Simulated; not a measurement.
# Os3W: a trial structure relaxed, part 3 of 3

Aim: relax Os3W from this start, Cu3Au (L1_2) type (Pm-3m, No. 221), and see where it ends.

DFT PBE, scalar-relativistic, plane waves, PAW.

**6. Random kick, then relaxation**

Atoms are moved at random (σ = 0.05 Å a coordinate) and the cell is strained at random by about 1.5 %.

Contents of input.yaml:

```yaml
crystal:
  lattice:
    - [-3.9531463921, -0.0193276552, 0.091365963]
    - [0.091365963, 0.0189237497, -3.8784879436]
    - [-0.0386553104, -7.7738838195, 0.0378474995]
  atoms:
    - { symbol: Os, position: [-0.0057776557, 0.4902835644, 0.7559571382] }
    - { symbol: Os, position: [0.9943253563, 0.5050003248, 0.2486189419] }
    - { symbol: Os, position: [0.5146627942, 0.5093196673, 1.003563372] }
    - { symbol: Os, position: [0.4530756374, 0.5006294881, 0.4977531174] }
    - { symbol: Os, position: [0.4992418022, 0.9972899602, 0.7489578614] }
    - { symbol: Os, position: [0.5199598634, 0.993937405, 0.2518554776] }
    - { symbol: W, position: [0.0325733555, -0.004511362, 0.4908032743] }
    - { symbol: W, position: [-0.0080611534, 0.0080509523, 0.0024908173] }
basis:
  ecutwfc: 420
kpoints:
  mp_grid: { grid: [6, 6, 4] }
hamiltonian:
  xc: pbe
scf:
  occupations: { method: gaussian, width: 0.1 }
output:
  forces: true
  stress: true
  eigenvalues: true
relax:
  adjacent_minimum: "off"
  f_tol: 0.015
  max_steps: 120
  cell: { stress_tol: 0.15 }
```

Started as:

```bash
$ dft run input.yaml --threads 1 --pin off --max-ram 2560MiB --backend cpu --events-out ev --progress --plain --runs-dir out
```

Log:

```text
Warning: RAYON_NUM_THREADS=1 ignored (pool sized by the plan → 1); use --threads N
Engine: dft, aarch64-unknown-linux-gnu
Pseudopotentials: kind: paw
Pseudopotential: Os, paw, valence charge 16, recommended cutoff 420 eV (normal), Os.paw
Pseudopotential: W, paw, valence charge 14, recommended cutoff 420 eV (normal), W.paw
Functional definition: PBE
  parameter kappa = 0.804
  parameter beta = 0.06672455060314922
  exchange = pbe_x(kappa = kappa, mu = beta*pi^2/3)
  correlation = pbe_c(beta = beta)
Crystal: 8 atoms, lattice volume = 119.120 Å³
Basis set: ecut = 420 eV, 2351 PW (Γ), exchange–correlation on 54×54×108 points (8 copies of the dense FFT grid, shifted against one another)
Bands: 75, of which v1, the nominal top of the filled ones, is band 62 counted from 1 (61 counted from 0)
Symmetry: 1 space group operations
Space group: P1 (ITA 1), of the structure as read, at distance tolerance 4.9e-5 Å
k-points: 76 of 144 (time reversal used)
Non-local potential: Os, projectors of the file, l = 0: 3, l = 1: 2, l = 2: 2, l = 3: 1
Non-local potential: W, projectors of the file, l = 0: 3, l = 1: 2, l = 2: 2, l = 3: 1
PAW form: soft (Blöchl's): semilocal exchange-correlation on the pseudo side does not see the compensation charge
PAW one-centre angular grid: Os, 590 points (default); XC on 64 Gauss nodes
PAW one-centre angular grid: W, 590 points (default); XC on 64 Gauss nodes
Initial density: superposition of atomic densities (neutral atoms: chi_scale 0, normalization atom), corrected by the library's trained network
Initial wavefunctions: pseudopotential atomic-orbital guess
Functional: x = pbe(κ = 0.804, μ = 0.2195149727645171), c = pbe(β = 0.06672455060314922)
SCF iter   1: F=—  HF=-89076.158508 eV  |F-HF|=—  |Δ(HF+E_count)|=         —  Δρ=8.69e-3  dr2=1.01e-1  ethr=1.77e-3  ⟨swp⟩=4.9  Hψ=18033  notcnv=0
preconditioner: auto → Kerker (q_TF=auto, 2.747 Å⁻¹)  [metal: Δε(μ)=0.002 eV  Ē_g=5.608 eV  σ=0.100 eV  W_gap=0.01  n_scr=40 (ndim 8)  ℏωp=26.4 eV  f_vac=0.000  D(μ)=6.69/eV (n_scr^D=56)]
SCF iter   2: F=—  HF=-89076.154693 eV  |F-HF|=—  |Δ(HF+E_count)|=   3.82e-3  Δρ=4.74e-3  dr2=2.99e-2  ethr=8.17e-5  ⟨swp⟩=1.6  Hψ=6730  notcnv=0  defer=7
SCF iter   3: F=—  HF=-89076.152978 eV  |F-HF|=—  |Δ(HF+E_count)|=   1.71e-3  Δρ=4.69e-4  dr2=2.77e-4  ethr=2.41e-5  ⟨swp⟩=2.0  Hψ=7051  notcnv=0  defer=7
SCF iter   4: F=—  HF=-89076.152970 eV  |F-HF|=—  |Δ(HF+E_count)|=   8.44e-6  Δρ=8.29e-5  dr2=1.44e-5  ethr=2.23e-7  ⟨swp⟩=2.1  Hψ=7718  notcnv=0  defer=7
SCF iter   5: F=—  HF=-89076.152948 eV  |F-HF|=—  |Δ(HF+E_count)|=   2.21e-5  Δρ=1.86e-5  dr2=8.73e-7  ethr=1.16e-8  ⟨swp⟩=2.0  Hψ=6577  notcnv=0  defer=7
SCF iter   6: F=-89076.152947 eV  HF=-89076.152947 eV  |F-HF|=2.55e-8  |Δ(HF+E_count)|=   6.76e-8  Δρ=3.90e-6  dr2=3.69e-8  ethr=8.06e-11  ⟨swp⟩=8.3  Hψ=21502  notcnv=0
SCF 1 converged in 6 iterations: F = -89076.152947 eV  dr2 = 3.69e-8
relax step   1: F+E_penalty+E_count = -89076.15294742 eV  Δ(F+E_penalty+E_count) = +0.000e0 eV  max|allowed force component| = 2.104e0 eV/Å  Δτ_max = 0.0000 Å  P = +1.113 GPa  Ω = 119.120 Å³  (6 SCF iters, dr2 threshold 1.00e-7 eV, accepted)
Crystal: 8 atoms, lattice volume = 117.077 Å³
Basis set: ecut = 420 eV, 2309 PW (Γ), exchange–correlation on 54×54×108 points (8 copies of the dense FFT grid, shifted against one another)
Initial density: handed on by an earlier stage of this run
Initial wavefunctions: those handed on with the density
iter 1 solved again at ethr=3.39e-4 eV; its pass at ethr=3.10e-3 eV (dr2=4.21e-1 eV) is discarded
SCF iter   1: F=—  HF=-89076.767884 eV  |F-HF|=—  |Δ(HF+E_count)|=         —  Δρ=1.63e-2  dr2=4.25e-1  ethr=3.39e-4  ⟨swp⟩=1.2  Hψ=26898  notcnv=0
preconditioner: auto → Kerker (q_TF=auto, 2.755 Å⁻¹)  [metal: Δε(μ)=0.008 eV  Ē_g=5.692 eV  σ=0.100 eV  W_gap=0.05  n_scr=38 (ndim 8)  ℏωp=26.6 eV  f_vac=0.000  D(μ)=6.51/eV (n_scr^D=54)]
SCF iter   2: F=—  HF=-89076.721437 eV  |F-HF|=—  |Δ(HF+E_count)|=   4.64e-2  Δρ=9.62e-3  dr2=1.65e-1  ethr=3.39e-4  ⟨swp⟩=1.0  Hψ=5700  notcnv=0
SCF iter   3: F=—  HF=-89076.691271 eV  |F-HF|=—  |Δ(HF+E_count)|=   3.02e-2  Δρ=1.13e-3  dr2=2.13e-3  ethr=1.33e-4  ⟨swp⟩=2.0  Hψ=7426  notcnv=0
SCF iter   4: F=—  HF=-89076.690925 eV  |F-HF|=—  |Δ(HF+E_count)|=   3.46e-4  Δρ=1.85e-4  dr2=8.19e-5  ethr=1.72e-6  ⟨swp⟩=2.0  Hψ=8041  notcnv=0
SCF iter   5: F=—  HF=-89076.690940 eV  |F-HF|=—  |Δ(HF+E_count)|=   1.49e-5  Δρ=3.95e-5  dr2=8.49e-6  ethr=6.60e-8  ⟨swp⟩=1.2  Hψ=5750  notcnv=0
SCF iter   6: F=-89076.690939 eV  HF=-89076.690939 eV  |F-HF|=1.32e-7  |Δ(HF+E_count)|=   7.85e-7  Δρ=8.87e-6  dr2=1.83e-7  ethr=6.45e-10  ⟨swp⟩=8.0  Hψ=21215  notcnv=0
SCF 2 converged in 6 iterations: F = -89076.690939 eV  dr2 = 1.83e-7
relax step   2: F+E_penalty+E_count = -89076.69093863 eV  Δ(F+E_penalty+E_count) = -5.380e-1 eV  max|allowed force component| = 6.791e-1 eV/Å  Δτ_max = 0.1496 Å  P = +3.591 GPa  Ω = 117.077 Å³  energy of the carried Pulay correction = +1.059e-3 eV  (6 SCF iters, dr2 threshold 8.00e-7 eV, accepted)
Crystal: 8 atoms, lattice volume = 118.291 Å³
Basis set: ecut = 420 eV, 2355 PW (Γ), exchange–correlation on 54×54×108 points (8 copies of the dense FFT grid, shifted against one another)
iter 1 solved again at ethr=7.02e-5 eV; its pass at ethr=3.10e-3 eV (dr2=8.71e-2 eV) is discarded
SCF iter   1: F=—  HF=-89076.836654 eV  |F-HF|=—  |Δ(HF+E_count)|=         —  Δρ=6.49e-3  dr2=8.72e-2  ethr=7.02e-5  ⟨swp⟩=1.2  Hψ=27040  notcnv=0
preconditioner: auto → Kerker (q_TF=auto, 2.750 Å⁻¹)  [metal: Δε(μ)=0.006 eV  Ē_g=5.603 eV  σ=0.100 eV  W_gap=0.04  n_scr=38 (ndim 8)  ℏωp=26.4 eV  f_vac=0.000  D(μ)=6.41/eV (n_scr^D=54)]
SCF iter   2: F=—  HF=-89076.829029 eV  |F-HF|=—  |Δ(HF+E_count)|=   7.62e-3  Δρ=3.84e-3  dr2=3.47e-2  ethr=7.02e-5  ⟨swp⟩=1.0  Hψ=5700  notcnv=0
SCF iter   3: F=—  HF=-89076.823851 eV  |F-HF|=—  |Δ(HF+E_count)|=   5.18e-3  Δρ=4.43e-4  dr2=4.41e-4  ethr=2.80e-5  ⟨swp⟩=2.2  Hψ=7390  notcnv=0
SCF iter   4: F=—  HF=-89076.823781 eV  |F-HF|=—  |Δ(HF+E_count)|=   6.98e-5  Δρ=8.62e-5  dr2=1.56e-5  ethr=3.56e-7  ⟨swp⟩=2.0  Hψ=7886  notcnv=0
SCF iter   5: F=—  HF=-89076.823780 eV  |F-HF|=—  |Δ(HF+E_count)|=   1.47e-6  Δρ=1.72e-5  dr2=1.61e-6  ethr=1.26e-8  ⟨swp⟩=2.3  Hψ=7740  notcnv=0
SCF iter   6: F=-89076.823779 eV  HF=-89076.823779 eV  |F-HF|=1.81e-8  |Δ(HF+E_count)|=   1.54e-7  Δρ=3.71e-6  dr2=2.70e-8  ethr=6.45e-10  ⟨swp⟩=6.8  Hψ=19243  notcnv=0
SCF 3 converged in 6 iterations: F = -89076.823779 eV  dr2 = 2.70e-8
relax step   3: F+E_penalty+E_count = -89076.82377939 eV  Δ(F+E_penalty+E_count) = -1.328e-1 eV  max|allowed force component| = 9.486e-3 eV/Å  Δτ_max = 0.0506 Å  P = -0.924 GPa  Ω = 118.291 Å³  energy of the carried Pulay correction = +4.275e-4 eV  (6 SCF iters, dr2 threshold 8.00e-7 eV, accepted)
[... 15 lines left out ...]
relax step   4: F+E_penalty+E_count = -89076.82555261 eV  Δ(F+E_penalty+E_count) = -1.773e-3 eV  max|allowed force component| = 3.784e-3 eV/Å  Δτ_max = 0.0012 Å  P = +0.009 GPa  Ω = 117.989 Å³  energy of the carried Pulay correction = +5.840e-4 eV  (6 SCF iters, dr2 threshold 8.00e-7 eV, accepted)
Initial wavefunctions: pseudopotential atomic-orbital guess (no wavefunctions were taken with the density)
iter 1 solved again at ethr=2.25e-8 eV; its pass at ethr=3.10e-3 eV (dr2=2.79e-5 eV) is discarded
SCF iter   1: F=—  HF=-89076.824752 eV  |F-HF|=—  |Δ(HF+E_count)|=         —  Δρ=2.00e-4  dr2=2.49e-6  ethr=2.25e-8  ⟨swp⟩=4.1  Hψ=34303  notcnv=0
preconditioner: auto → Kerker (q_TF=auto, 2.751 Å⁻¹)  [metal: Δε(μ)=0.009 eV  Ē_g=5.619 eV  σ=0.100 eV  W_gap=0.05  n_scr=38 (ndim 8)  ℏωp=26.5 eV  f_vac=0.000  D(μ)=6.32/eV (n_scr^D=54)]
SCF iter   2: F=—  HF=-89076.824795 eV  |F-HF|=—  |Δ(HF+E_count)|=   4.28e-5  Δρ=1.02e-4  dr2=6.43e-7  ethr=2.01e-9  ⟨swp⟩=1.0  Hψ=5703  notcnv=0
SCF iter   3: F=—  HF=-89076.824809 eV  |F-HF|=—  |Δ(HF+E_count)|=   1.40e-5  Δρ=3.45e-6  dr2=4.68e-9  ethr=5.18e-10  ⟨swp⟩=2.3  Hψ=10449  notcnv=0
iter 4 did not close the SCF: its close was put off for the readings that it lacked (scf_convergence_deferred on its scf_iter line)
SCF iter   4: F=-89076.824809 eV  HF=-89076.824809 eV  |F-HF|=4.37e-11  |Δ(HF+E_count)|=   1.72e-9  Δρ=3.02e-7  dr2=3.49e-11  ethr=3.77e-12  ⟨swp⟩=2.0  Hψ=7920  notcnv=0
iter 5 did not close the SCF: its close was put off for the readings that it lacked (scf_convergence_deferred on its scf_iter line)
SCF iter   5: F=-89076.824809 eV  HF=-89076.824809 eV  |F-HF|=2.91e-11  |Δ(HF+E_count)|=  4.37e-11  Δρ=5.25e-8  dr2=1.63e-12  ethr=1.00e-12  ⟨swp⟩=1.0  Hψ=5700  notcnv=0
iter 6 did not close the SCF: its close was put off for the readings that it lacked (scf_convergence_deferred on its scf_iter line)
SCF iter   6: F=-89076.824809 eV  HF=-89076.824809 eV  |F-HF|=1.46e-11  |Δ(HF+E_count)|=    0.00e0  Δρ=1.13e-8  dr2=1.01e-13  ethr=1.00e-12  ⟨swp⟩=1.0  Hψ=5700  notcnv=0
iter 7 did not close the SCF: its close was put off for the readings that it lacked (scf_convergence_deferred on its scf_iter line)
SCF iter   7: F=-89076.824809 eV  HF=-89076.824809 eV  |F-HF|=2.91e-11  |Δ(HF+E_count)|=  2.91e-11  Δρ=2.02e-9  dr2=4.48e-15  ethr=1.00e-12  ⟨swp⟩=1.0  Hψ=5700  notcnv=0
SCF iter   8: F=-89076.824809 eV  HF=-89076.824809 eV  |F-HF|=1.46e-11  |Δ(HF+E_count)|=  2.91e-11  Δρ=4.37e-10  dr2=2.39e-16  ethr=1.00e-12  ⟨swp⟩=1.0  Hψ=11704  notcnv=0
SCF 5 converged in 8 iterations: F = -89076.824809 eV  dr2 = 2.39e-16
relax step   5: F+E_penalty+E_count = -89076.82480856 eV  Δ(F+E_penalty+E_count) = +7.440e-4 eV  max|allowed force component| = 3.783e-3 eV/Å  Δτ_max = 0.0000 Å  P = +0.011 GPa  Ω = 117.989 Å³  stress off target by 6.17e-2 GPa  SCF on the basis re-selected at this cell (its energy is not comparable with the rows above)  (8 SCF iters)
basis re-selected at this cell: Δ(F+E_penalty+E_count) = +7.440e-4 eV, ΔP = +0.001 GPa vs the last step (what re-selecting the basis moved, of the pressure what is left beyond the Pulay correction that the steps carried, after the strain that the cell walked since its last selection, with what the two solves' SCF thresholds leave and, on support functions, any second-order correction that the steps lacked; it is no measure of the basis error at this ecutwfc). This SCF's stress stands 6.17e-2 GPa from its target on what of the cell is left free (relax.cell.stress_tol is 1.50e-1 GPa) and its largest allowed force component is 3.78e-3 eV/Å (relax.f_tol is 1.50e-2 eV/Å): within both
SCF converged after 8 iterations
Free energy (F): -89076.824809 eV
Harris-Foulkes:  -89076.824809 eV  (|F-HF|=1.46e-11)
Internal energy: -89076.793232 eV  (E = F + TS)
E sigma→0 (E₀):  -89076.809020 eV
Entropy (-TS):   -0.031577 eV (-3.947 meV/atom)
Fermi energy:    24.246273 eV
--- Per-component energies (eV) ---
  E_band       = -633.972298
  E_kinetic    = 4269.142620
  E_local      = -6161.064920  (includes V_loc(G=0)·N_el)
  E_nonlocal   = -11.706568
  E_hartree    = 2478.666841
  E_xc         = -2133.913751
  E_vxc        = -2181.654845  (∫ρ·V_xc dr)
  E_paw        = -71195.020744  (= ΣΔE_a)
  E_vpaw       = -1506.021632  (= ΣTr[D̂ρ^β])
  E_aug_tail   = -0.000634  (compensation charges beyond the density's cutoff)
  E_ewald      = -16322.896075
  E_smearing   = -0.031577  (= −TS)
  E_closure    = 0.000000  (closes the sum)
  Σ components = -89076.824809   (vs F -89076.824809, Δ=0.00e0)
--- Forces (eV/Å), atoms counted from 1 ---
  atom   1  Os     0.00167808     0.00182859     0.00253281
  atom   2  Os     0.00225477     0.00120519     0.00213858
  atom   3  Os    -0.00350522    -0.00158567     0.00378348
  atom   4  Os    -0.00199904    -0.00110172     0.00086922
  atom   5  Os    -0.00185518     0.00185216    -0.00274712
  atom   6  Os    -0.00186493     0.00234050    -0.00201857
  atom   7  W      0.00190337    -0.00171072    -0.00149599
  atom   8  W      0.00338815    -0.00282834    -0.00306241
  max |Σ_I F_I| component: 3.89e-10 eV/Å
--- Stress (GPa, compression-positive) ---
       -0.020510       0.000225      -0.015937
        0.000225       0.061630      -0.001773
       -0.015937      -0.001773      -0.009214
  P = ⅓ Tr σ = 0.0106 GPa (0.106 kbar)
--- Band table (eV; the first three rows and the last of 76) ---
  k-point 0: bands = ["-61.8463", "-61.8200", "-61.7929", "-61.7668", "-61.7662", "-61.7660", "-49.9711", "-49.9709", "-21.5806", "-21.5805", "-21.5722", "-21.4627", "-21.4625", "-21.2807", "-21.2614", "-21.2382", "-21.2381", "-21.1805", "-21.1804", "-21.1785", "-21.1679", "-21.0254", "-21.0253", "-20.9659", "-20.9658", "-20.9589", "-14.2386", "-14.1953", "-14.1953", "-14.1811", "-14.1773", "-14.1773", "14.0573", "17.0223", "17.1364", "17.3166", "17.3293", "17.3686", "18.1047", "18.1047", "18.1057", "19.0056", "19.1625", "19.4841", "19.8943", "20.5804", "20.5809", "20.8279", "20.8285", "21.8843", "21.9309", "21.9320", "22.3131", "22.6954", "23.5835", "23.7242", "23.7249", "24.6594", "24.6602", "24.7681", "24.7816", "24.8317", "25.4911", "26.6562", "26.6789", "26.7539", "26.8172", "26.8179", "27.3652", "27.3656", "27.3911", "27.3981", "27.8101", "27.8226", "28.8615"]
  k-point 1: bands = ["-61.8437", "-61.8262", "-61.7868", "-61.7694", "-61.7661", "-61.7660", "-49.9710", "-49.9709", "-21.5670", "-21.5670", "-21.5496", "-21.4857", "-21.4856", "-21.3879", "-21.2230", "-21.2230", "-21.1846", "-21.1846", "-21.1770", "-21.1694", "-21.1526", "-21.0176", "-21.0175", "-20.9831", "-20.9752", "-20.9751", "-14.2302", "-14.1927", "-14.1927", "-14.1896", "-14.1799", "-14.1799", "14.2958", "15.9990", "17.4341", "17.5229", "17.5387", "17.6958", "18.2113", "18.2748", "18.2749", "18.6759", "18.7710", "19.0090", "19.5947", "19.5949", "20.4525", "21.6819", "22.0392", "22.0394", "22.0657", "22.0667", "22.7477", "23.1544", "23.1869", "23.1877", "24.1640", "24.5305", "24.8918", "25.2887", "25.3665", "25.3775", "25.3780", "25.4197", "25.4204", "25.8964", "26.3649", "26.8366", "27.3921", "27.3971", "27.4429", "27.5773", "27.5778", "27.6150", "28.8759"]
  k-point 2: bands = ["-61.8362", "-61.8362", "-61.7768", "-61.7768", "-61.7661", "-61.7661", "-49.9710", "-49.9710", "-21.5306", "-21.5305", "-21.5305", "-21.5304", "-21.4852", "-21.4852", "-21.1989", "-21.1989", "-21.1989", "-21.1989", "-21.1732", "-21.1732", "-21.0514", "-21.0514", "-20.9971", "-20.9971", "-20.9970", "-20.9970", "-14.2099", "-14.2099", "-14.1863", "-14.1863", "-14.1863", "-14.1863", "14.9802", "14.9803", "17.6638", "17.6639", "18.0401", "18.0403", "18.0620", "18.0621", "18.5212", "18.5214", "18.7783", "18.7784", "18.7784", "18.7785", "21.1492", "21.1493", "22.4463", "22.4465", "22.4473", "22.4474", "23.6998", "23.6999", "23.7002", "23.7003", "23.8310", "23.8311", "24.2626", "24.2627", "25.0052", "25.0053", "25.4739", "25.4740", "26.4237", "26.4237", "26.5917", "26.5918", "26.5922", "26.5923", "27.2120", "27.2122", "27.3946", "27.3946", "28.8841"]
  k-point 75: bands = ["-61.7929", "-61.7929", "-61.7929", "-61.7928", "-61.7926", "-61.7926", "-49.9706", "-49.9706", "-21.6816", "-21.6816", "-21.5204", "-21.5203", "-21.4349", "-21.4349", "-21.4348", "-21.4348", "-21.0956", "-21.0956", "-21.0428", "-21.0428", "-21.0428", "-21.0428", "-20.9940", "-20.9939", "-20.9710", "-20.9709", "-14.2015", "-14.2015", "-14.1947", "-14.1947", "-14.1947", "-14.1947", "17.8028", "17.8029", "17.8030", "17.8031", "17.8133", "17.8134", "17.9653", "17.9654", "21.0780", "21.0781", "21.0785", "21.0786", "21.3232", "21.3232", "21.6513", "21.6514", "22.0043", "22.0044", "22.1649", "22.1650", "22.1657", "22.1659", "22.3435", "22.3436", "22.5585", "22.5585", "22.6530", "22.6531", "22.6534", "22.6535", "22.7568", "22.7571", "25.7296", "25.7296", "26.5661", "26.5662", "26.5666", "26.5667", "26.6800", "26.6802", "28.1706", "28.1706", "28.1718"]
--- Relaxed structure (4 steps of the walk, 4 accepted, 1 SCFs on fresh bases) ---
  F+E_penalty+E_count = -89076.82480856 eV   max|allowed force component| = 3.783e-3 eV/Å   (the final SCF, on the basis selected at the relaxed cell)
  cell:  # Å, volume = 117.9889 Å³
    - [-3.8888165320725148, -2.8057552860590485e-5, -0.00011097518939891249]
    - [-0.00010571960998678742, 1.6833145817247985e-5, -3.8886820702876634]
    - [6.433871108048252e-5, -7.802273179965095, -8.73333574527499e-5]
  atoms:
    - { symbol: Os, position: [3.096813280580581e-5, 0.5000835981505831, 0.7500333405966076] }
    - { symbol: Os, position: [1.0000427697387977, 0.5000787100830465, 0.2500269756232813] }
    - { symbol: Os, position: [0.49988947490886876, 0.5001118132432909, 0.9999848256841123] }
    - { symbol: Os, position: [0.4999232204322459, 0.500044109499628, 0.49998740523747937] }
    - { symbol: Os, position: [0.4999286834090939, 0.9999484898828412, 0.7500361118316772] }
    - { symbol: Os, position: [0.49993230409367523, 0.9999605945981722, 0.25004168924119347] }
    - { symbol: W, position: [0.00010778652859272149, -9.536675493912474e-5, 0.49994868388695746] }
    - { symbol: W, position: [0.0001447926559195765, -0.0001319486026235206, -5.903200130881578e-5] }
```

It took 5.4 min on 1 thread of Arm Neoverse V2, shared host; peak memory 0.7 GiB.

Relaxation path:

```
step  E - E(step 1) (eV/cell)  largest force component (eV/Å)  pressure (GPa)  volume (Å³)
   1                   0.0000                          2.1040            1.11       119.12
   2                  -0.5380                          0.6791            3.59       117.08
   3                  -0.6708                          0.0095           -0.92       118.29
   4                  -0.6726                          0.0038            0.01       117.99
   5                  -0.6719                          0.0038            0.01       117.99
```

Step 1 is the start. Step 5 repeats the geometry before it on a plane-wave basis chosen anew for that cell, so its energy need not be comparable with the rows above.

|  | before | after | change |
| --- | --- | --- | --- |
| a (Å) | 3.954 | 3.889 | -1.7 % |
| b (Å) | 3.880 | 3.889 | +0.2 % |
| c (Å) | 7.774 | 7.802 | +0.4 % |
| α (°) | 90.57 | 90.00 | -0.6 % |
| β (°) | 89.43 | 90.00 | +0.6 % |
| γ (°) | 92.67 | 90.00 | -2.9 % |
| volume (Å³/atom) | 14.89 | 14.75 | -0.9 % |
| shortest distance (Å) | 2.511 | 2.748 | +9.5 % |
| space group (0.01 Å) | P1 | P4/mmm | changed |

Change from the reference: -0.2 meV/atom, +0.0 % in volume, space group Pm-3m at a tolerance of 0.1 Å. The structure came back, so it is at least locally stable in this cell.

**7. Results**

The summary covers parts 1 to 3. Changes of volume or cell count from the first structure of part 1.

Formation energies count from the elements, computed with the same settings in runs not shown here.

```
                          quantity                                                                      value
                              cell  a = 3.893 Å, b = 3.893 Å, c = 3.893 Å, α = 90.00°, β = 90.00°, γ = 90.00°
                       space group                                                            Pm-3m (No. 221)
                            volume                                                              14.75 Å³/atom
                   gap on the mesh                                                               none (metal)
formation energy from the elements                                                             +0.011 eV/atom
```

The space group stayed Pm-3m, and from the first guess the volume went from 14.40 to 14.75 Å³/atom. The formation energy of +0.01 eV/atom is positive, so the elements lie lower than this structure; another structure of the compound can lie lower. The runs treat Os, W without spin-orbit coupling.
